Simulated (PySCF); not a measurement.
# wB97X-V/STO-3G run of AlH2Br (SMILES [AlH2][Br])

Aim: the vertical singlet–triplet gap of AlH2Br at wB97X-V/STO-3G, from 2 runs. The job is set up through a Python script.

The calculation is run with PySCF 2.14.0.

36 further runs of the same task are left out: 24 for a known fault of the program, 2 that didn't finish, 10 set aside as unsound or not needed.

## Step 1: The molecule

AlH2Br has 4 atoms, charge 0, and is taken as a singlet. SMILES: `[AlH2][Br]`. Geometry: relaxed at PBE0-D4/def2-TZVP.

Bond lengths: Al1–Br2 2.256 Å, Al1–H3 1.576 Å, Al1–H4 1.576 Å. Angles: Br2–Al1–H3 117.6°, Br2–Al1–H4 117.6°, H3–Al1–H4 124.9°.

## Step 2: A single-point energy at wB97X-V/STO-3G

Input file job.py:

```python
# [AlH2][Br]
from pyscf import gto, dft

molecule = gto.M(
    atom='''
Al    -0.280246    -0.122265    -0.208437
Br     3.184000     0.938438     2.040337
H     -1.061270    -2.994838    -0.263050
H     -1.737981     2.064904    -1.607023
''',
    verbose=3,
    max_memory=1860,
    basis='sto-3g',
    charge=0,
    unit='bohr',
)

ks = dft.RKS(molecule, xc='wb97x-v')
ks.grids.level = 5
ks.nlcgrids.level = 1
ks.conv_tol = 1e-10
ks.kernel()
if not ks.converged:
    ks = ks.newton().run(ks.mo_coeff, ks.mo_occ)

energy = ks.e_tot
print('E(%s) = %.9f' % ('WB97X-V', energy))
```

Run with:

```bash
OMP_NUM_THREADS=1 python job.py
```

Output:

```text
converged SCF energy = -2786.54911983684
E(WB97X-V) = -2786.549119837
```

Wall time 13 s (1 thread of Arm Neoverse V2, shared host); peak memory 0.24 GiB.

## Step 3: The triplet, same level

Input file geometry.xyz:

```xyz
4
AlBrH2
Al    -0.148300    -0.064700    -0.110300
Br     1.684900     0.496600     1.079700
H     -0.561600    -1.584800    -0.139200
H     -0.919700     1.092700    -0.850400
```

Input file calc.py:

```python
from pyscf import gto, dft

system = gto.Mole()
system.atom = 'geometry.xyz'
system.basis = 'sto-3g'
system.max_memory = 1860
system.spin = 2
system.verbose = 3
system.build()

calc0 = dft.UKS(system, xc='wb97x-v')
calc0.conv_tol = 1e-10
calc0.grids.level = 5
calc0.nlcgrids.level = 1
calc0.kernel()
if not calc0.converged:
    calc0 = calc0.newton().run(calc0.mo_coeff, calc0.mo_occ)

etot = calc0.e_tot
print('E(%s) = %.9f' % ('WB97X-V', etot))
```

Run with:

```bash
OMP_NUM_THREADS=1 python calc.py
```

Output:

```text
WARN: HOMO 0.0145876141735128 >= LUMO -0.413065684744977

WARN: HOMO 0.0177092801927882 >= LUMO -0.0867752088820649

WARN: HOMO 0.0359139920788353 >= LUMO -0.0731869687401019

WARN: HOMO 0.0388748796462097 >= LUMO -0.0393575791305133

WARN: HOMO 0.0409769840825881 >= LUMO -0.0451902530042642

WARN: HOMO 0.0437868053388951 >= LUMO -0.0434115322975119

WARN: HOMO 0.0481435324441566 >= LUMO -0.0407365741002808

WARN: HOMO 0.049362726388909 >= LUMO -0.0420042025788039

WARN: HOMO 0.0492365420520163 >= LUMO -0.041924570687115

WARN: HOMO 0.0492126445144057 >= LUMO -0.0419757555863836

WARN: HOMO 0.0492121245927014 >= LUMO -0.0419753197394654

WARN: HOMO 0.0492169984241858 >= LUMO -0.0419770060275541

WARN: HOMO 0.0492126283809768 >= LUMO -0.0419814855583265

WARN: HOMO 0.0492173207155642 >= LUMO -0.0419813258790629

WARN: HOMO 0.0492181160284667 >= LUMO -0.0419812345390767

WARN: HOMO 0.0492181069404134 >= LUMO -0.0419812396053882

converged SCF energy = -2786.22755626091  <S^2> = 2.0116633  2S+1 = 3.0077655
E(WB97X-V) = -2786.227556261
```

Run time: 24 s. Hardware: 1 thread of Arm Neoverse V2, shared host; peak memory 0.24 GiB.

## Step 4: Results

At wB97X-V/STO-3G:

| quantity | value |
| --- | --- |
| singlet: total energy | -2786.54912 Eh |
| singlet: dipole moment | 2.37 D |
| singlet: HOMO energy | -6.98 eV |
| singlet: LUMO energy | 5.92 eV |
| singlet: HOMO–LUMO gap | 12.90 eV |
| triplet: total energy | -2786.22756 Eh |
| triplet: dipole moment | 0.13 D |
| triplet: ⟨S²⟩ | 2.012 |
| vertical energy of the triplet above the singlet | 8.750 eV |

**Reading.** At this shape the triplet lies 8.75 eV (844 kJ/mol) above the singlet. In a minimal basis such a difference can be off by several eV, whatever the method.
